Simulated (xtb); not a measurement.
# C3H10AlAs (SMILES C=[C](C)[AlH2-][AsH3+]) at GFN0-xTB, part 2 of 2

xtb 6.7.1. The steps go on from the part before.

### 3 The distorted shape, same level

File start.xyz:

```xyz
15

C     -1.02997700     0.81951500     1.61394300
C     -0.59876700    -0.17214500     0.82495300
C      2.03307000    -0.79423000     0.69879000
Al    -2.23079700    -0.86580500    -0.10324700
As    -2.71149700     1.38761500    -1.39952700
H     -2.10275700     1.02376500     1.67079300
H     -0.39947700     1.42069500     2.25799300
H      2.21124000    -1.73230000     1.22734000
H      2.65746000    -0.01913000     1.14564000
H      2.33498000    -0.94395000    -0.33808000
H     -2.16348700    -1.66872500    -1.45325700
H     -3.57016700    -0.90592500     0.69843300
H     -2.61451700     2.88481500    -1.46962700
H     -1.35464700     1.25651500    -1.99882700
H     -3.32754700     1.35061500    -2.75852700
```

Command:

```sh
$ xtb --grad --gfn 0 -- start.xyz > xtb.out
```

What it wrote:

```text
* xtb version 6.7.1
   ID    Z sym.   atoms
    1    6 C      1-3
    2   13 Al     4
    3   33 As     5
    4    1 H      6-15

           -------------------------------------------------
          |                Calculation Setup                |
           -------------------------------------------------

          program call               : xtb --grad --gfn 0 -- start.xyz
          coordinate file            : start.xyz
          omp threads                :                     1

molecular fragmentation (1/2 indicates fragments):
112111122211111
# atoms in fragment 1/2:    11     4
 fragment masses (1/2) :      132.98       15.03
CMA distance (Bohr)    :   9.055
constraining FC (au)   :  0.0500

           -------------------------------------------------
          |                 G F N 0 - x T B                 |
           -------------------------------------------------

      * Hamiltonian:
        H0-scaling (s, p, d)           2.000000    2.486800    2.270000
        zeta-weighting                 1.000000
      * Dispersion:
        s8                             2.850000
        a1                             0.800000
        a2                             4.600000
        s9                             0.000000
      * Repulsion:
        kExp                           1.500000
        rExp                           1.000000
      * Coulomb:
        alpha                          0.000000
        third order                    atomic
        anisotropic                    false
      * Polar bond correction:
        rad-shift                      0.053700
        strength                      -0.012900
        en-exp                         3.484700
        en-scale                       0.509700

          ...................................................
          :                      SETUP                      :
          :.................................................:
          :  # basis functions                  52          :
          :  # atomic orbitals                  50          :
          :  # shells                           32          :
          :  # electrons                        30          :
          :  electronic temp.          300.0000000     K    :
          :  accuracy                    1.0000000          :
          :  -> integral cutoff          0.2500000E+02      :
          :  -> integral neglect         0.1000000E-07      :
          ...................................................
  Checking positiv definite overlap ...  done.

         #    Occupation            Energy/Eh            Energy/eV
      -------------------------------------------------------------
         1        2.0000           -0.6448442             -17.5471
       ...           ...                  ...                  ...
         9        2.0000           -0.5144455             -13.9988
        10        2.0000           -0.4932771             -13.4228
        11        2.0000           -0.4922435             -13.3946
        12        2.0000           -0.4654934             -12.6667
        13        2.0000           -0.4579529             -12.4615
        14        2.0000           -0.4447565             -12.1024
        15        2.0000           -0.4016099             -10.9284 (HOMO)
        16                         -0.3588720              -9.7654 (LUMO)
        17                         -0.2753460              -7.4925
        18                         -0.2373102              -6.4575
        19                         -0.2300852              -6.2609
        20                         -0.2071699              -5.6374
       ...                                ...                  ...
        50                          2.2909571              62.3401
      -------------------------------------------------------------
                  HL-Gap            0.0427378 Eh            1.1630 eV
             Fermi-level            0.0000000 Eh            0.0000 eV

 EHT (total)                   0 d,  0 h,  0 min,  0.007 sec
 EHT setup                      ...        0 min,  0.000 sec (  1.789%)
 Coordination number            ...        0 min,  0.000 sec (  0.692%)
 EEQ model density              ...        0 min,  0.000 sec (  0.718%)
 D4 Dispersion                  ...        0 min,  0.000 sec (  2.452%)
 Integral evaluation            ...        0 min,  0.002 sec ( 28.121%)
 Cholesky factorization         ...        0 min,  0.000 sec (  1.161%)
 Zeroth order Hamiltonian       ...        0 min,  0.001 sec ( 10.813%)
 Gradient calculation           ...        0 min,  0.004 sec ( 51.015%)

         :::::::::::::::::::::::::::::::::::::::::::::::::::::
         ::                     SUMMARY                     ::
         :::::::::::::::::::::::::::::::::::::::::::::::::::::
         :: total energy             -15.613608534506 Eh    ::
         :: gradient norm              0.062803634881 Eh/a0 ::
         :: HOMO-LUMO gap              1.162955120310 eV    ::
         ::.................................................::
         :: H0 energy                -15.739813954395 Eh    ::
         :: repulsion energy           0.177813262811 Eh    ::
         :: electrostat energy        -0.047457227746 Eh    ::
         :: -> Gsolv                   0.000000000000 Eh    ::
         ::    -> Gsasa                0.000000000000 Eh    ::
         ::    -> Gshift               0.000000000000 Eh    ::
         :: dispersion energy         -0.004150615177 Eh    ::
         :: short-range corr.          0.000000000000 Eh    ::
         :: add. restraining           0.000000000000 Eh    ::
         :: total charge               0.000000000000 e     ::
         :::::::::::::::::::::::::::::::::::::::::::::::::::::

           -------------------------------------------------
          |                Property Printout                |
           -------------------------------------------------

    * Orbital Energies and Occupations

         #    Occupation            Energy/Eh            Energy/eV
      -------------------------------------------------------------
         1        2.0000           -0.6448442             -17.5471
       ...           ...                  ...                  ...
         3        2.0000           -0.6298479             -17.1390
         4        2.0000           -0.5800006             -15.7826
         5        2.0000           -0.5463248             -14.8663
         6        2.0000           -0.5236249             -14.2486
         7        2.0000           -0.5214518             -14.1894
         8        2.0000           -0.5163015             -14.0493
         9        2.0000           -0.5144455             -13.9988
        10        2.0000           -0.4932771             -13.4228
        11        2.0000           -0.4922435             -13.3946
        12        2.0000           -0.4654934             -12.6667
        13        2.0000           -0.4579529             -12.4615
        14        2.0000           -0.4447565             -12.1024
        15        2.0000           -0.4016099             -10.9284 (HOMO)
        16                         -0.3588720              -9.7654 (LUMO)
        17                         -0.2753460              -7.4925
        18                         -0.2373102              -6.4575
        19                         -0.2300852              -6.2609
        20                         -0.2071699              -5.6374
        21                         -0.1559106              -4.2425
        22                         -0.1509407              -4.1073
        23                         -0.1329258              -3.6171
        24                         -0.1149162              -3.1270
        25                         -0.1114898              -3.0338
        26                         -0.1026827              -2.7941
       ...                                ...                  ...
        50                          2.2909571              62.3401
      -------------------------------------------------------------
                  HL-Gap            0.0427378 Eh            1.1630 eV
             Fermi-level            0.0000000 Eh            0.0000 eV

     #   Z          covCN         q      C6AA      α(0)
     1   6 C        3.017    -0.216    35.517     9.746
     2   6 C        1.816    -0.174    36.801     9.791
     3   6 C        2.773    -0.529    47.221    11.219
     4  13 Al       3.600     0.270   140.604    23.090
     5  33 As       3.741    -0.095   239.648    28.126
     6   1 H        0.924     0.099     1.791     2.093
     7   1 H        0.925     0.124     1.584     1.968
     8   1 H        0.924     0.174     1.241     1.742
     9   1 H        0.924     0.176     1.232     1.736
    10   1 H        0.924     0.173     1.248     1.747
    11   1 H        0.875    -0.046     4.022     3.140
    12   1 H        0.878    -0.048     4.064     3.156
    13   1 H        0.971     0.032     2.554     2.497
    14   1 H        0.973     0.036     2.498     2.470
    15   1 H        0.972     0.025     2.644     2.541

 Mol. C6AA /au·bohr⁶  :       3690.857769
 Mol. C8AA /au·bohr⁸  :     162605.150082
 Mol. α(0) /au        :        105.061088

Wiberg/Mayer (AO) data.
largest (>0.10) Wiberg bond orders for each atom

 ---------------------------------------------------------------------------
     #   Z sym  total        # sym  WBO       # sym  WBO       # sym  WBO
 ---------------------------------------------------------------------------
     1   6 C    3.987 --     2 C    2.034     7 H    0.944     6 H    0.869
                             4 Al   0.101
     2   6 C    3.440 --     1 C    2.034     4 Al   0.757     3 C    0.570
     3   6 C    3.683 --     9 H    0.999     8 H    0.999    10 H    0.999
                             2 C    0.570
     4  13 Al   3.101 --    12 H    0.889    11 H    0.879     2 C    0.757
                             5 As   0.274     1 C    0.101
     5  33 As   3.112 --    14 H    0.944    15 H    0.943    13 H    0.929
                             4 Al   0.274
     6   1 H    0.977 --     1 C    0.869
     7   1 H    0.990 --     1 C    0.944
     8   1 H    0.997 --     3 C    0.999
     9   1 H    0.996 --     3 C    0.999
    10   1 H    0.996 --     3 C    0.999
    11   1 H    0.899 --     4 Al   0.879
    12   1 H    0.892 --     4 Al   0.889
    13   1 H    0.976 --     5 As   0.929
    14   1 H    0.970 --     5 As   0.944
    15   1 H    0.973 --     5 As   0.943
 ---------------------------------------------------------------------------

Topologies differ in total number of bonds
Writing topology from bond orders to xtbtopo.mol

 dipole moment from electron density (au)
     X       Y       Z
  -3.0202   2.2608   0.1710  total (Debye):    9.599

           -------------------------------------------------
          | TOTAL ENERGY              -15.613608534506 Eh   |
          | GRADIENT NORM               0.062803634881 Eh/α |
          | HOMO-LUMO GAP               1.162955120310 eV   |
           -------------------------------------------------

------------------------------------------------------------------------
------------------------------------------------------------------------
 total:
 * wall-time:     0 d,  0 h,  0 min,  0.024 sec
 *  cpu-time:     0 d,  0 h,  0 min,  0.024 sec
 * ratio c/w:     0.999 speedup
 SCF:
 * wall-time:     0 d,  0 h,  0 min,  0.007 sec
 *  cpu-time:     0 d,  0 h,  0 min,  0.007 sec
 * ratio c/w:     0.997 speedup
```

Standard error:

```text
normal termination of xtb
```

Run time: 0.06 s. Hardware: 1 thread of Intel Xeon Platinum 8488C (Sapphire Rapids), shared host.

### 4 Summary of results

What follows sums up all 2 parts.

Level: GFN0-xTB.

| quantity | value |
| --- | --- |
| first shape: total energy | -15.72798 Eh |
| first shape: dipole moment | 3.37 D |
| first shape: HOMO energy | -11.73 eV |
| first shape: LUMO energy | -7.36 eV |
| first shape: HOMO–LUMO gap | 4.37 eV |
| first shape: dispersion energy | -11.83 kJ/mol |
| first shape: largest force on an atom | 0.976 eV/Å |
| first shape: mean polarisability (D4 model) | 102.7 bohr³ |
| distorted shape: total energy | -15.61361 Eh |
| distorted shape: dipole moment | 9.60 D |
| distorted shape: HOMO energy | -10.93 eV |
| distorted shape: LUMO energy | -9.77 eV |
| distorted shape: HOMO–LUMO gap | 1.16 eV |
| distorted shape: dispersion energy | -10.90 kJ/mol |
| distorted shape: largest force on an atom | 2.428 eV/Å |
| distorted shape: mean polarisability (D4 model) | 105.1 bohr³ |
| energy change with the C2–C3 bond stretched from 1.504 to 2.707 Å | 3.112 eV |

What this shows: With the C2–C3 bond stretched from 1.504 to 2.707 Å the energy rises by 3.11 eV (300 kJ/mol). The first shape isn't relaxed at this level, so the change isn't measured from a minimum. The largest force (first shape) is 0.98 eV/Å: the shape isn't a stationary point for this species at this level.
